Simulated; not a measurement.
# Na3Sc: the cost of one run

Method: DFT PBEsol, scalar-relativistic, plane waves, PAW.

**1. The structure to begin with**

Symmetry: Pm-3m, No. 221, cubic system. Conventional cell: a = 4.909 Å, b = 4.909 Å, c = 4.909 Å, α = 90.00°, β = 90.00°, γ = 90.00°. Na (site symmetry 4/mmm) has 8 Na at 3.47 Å and 4 Tl at 3.47 Å as nearest neighbours. Tl (site symmetry m-3m) is surrounded by 12 Na at 3.47 Å.

As a file:

```cif
data_structure
_symmetry_space_group_name_H-M 'P 1'
_symmetry_Int_Tables_number 1
_cell_length_a 4.9092
_cell_length_b 4.9092
_cell_length_c 4.9092
_cell_angle_alpha 90.000
_cell_angle_beta 90.000
_cell_angle_gamma 90.000
_cell_volume 118.31
loop_
_atom_site_label
_atom_site_type_symbol
_atom_site_fract_x
_atom_site_fract_y
_atom_site_fract_z
_atom_site_occupancy
Na1 Na 0.00000 0.50000 0.50000 1
Na2 Na 0.50000 0.00000 0.50000 1
Na3 Na 0.50000 0.50000 0.00000 1
Tl1 Tl 0.00000 0.00000 0.00000 1
```

The structure comes from the Materials Project (structure only).

**2. One element swapped, cell strained: Tl → Sc, first probe**

Against the listed cell: Sc takes all sites of Tl, and lengths are scaled by 1.023 as a first guess of the size; strain xx, yy, zz, yz, xz, xy = +3.1, +3.1, +3.1, +0.0, +0.0, +0.0 %.

input.yaml

```yaml
crystal:
  lattice:
    - [5.1815461736, 0.0, 0.0]
    - [0.0, 5.1815461736, 0.0]
    - [0.0, 0.0, 5.1815461736]
  atoms:
    - { symbol: Na, position: [0.0, 0.5, 0.5] }
    - { symbol: Na, position: [0.5, 0.0, 0.5] }
    - { symbol: Na, position: [0.5, 0.5, 0.0] }
    - { symbol: Sc, position: [0.0, 0.0, 0.0] }
basis:
  ecutwfc: 420
kpoints:
  mp_grid: { grid: [4, 4, 4] }
hamiltonian:
  xc: pbesol
scf:
  occupations: { method: gaussian, width: 0.1 }
output:
  forces: true
  stress: true
  eigenvalues: true
```

The run is started by

```console
$ dft run input.yaml --threads 1 --pin off --max-ram 1331MiB --backend cpu --events-out ev --progress --plain --runs-dir out
```

Q: Estimate wall time and peak memory on 1 thread of an x86-64 CPU, shared host.

About 3.5 s, with a peak of 0.37 GiB.
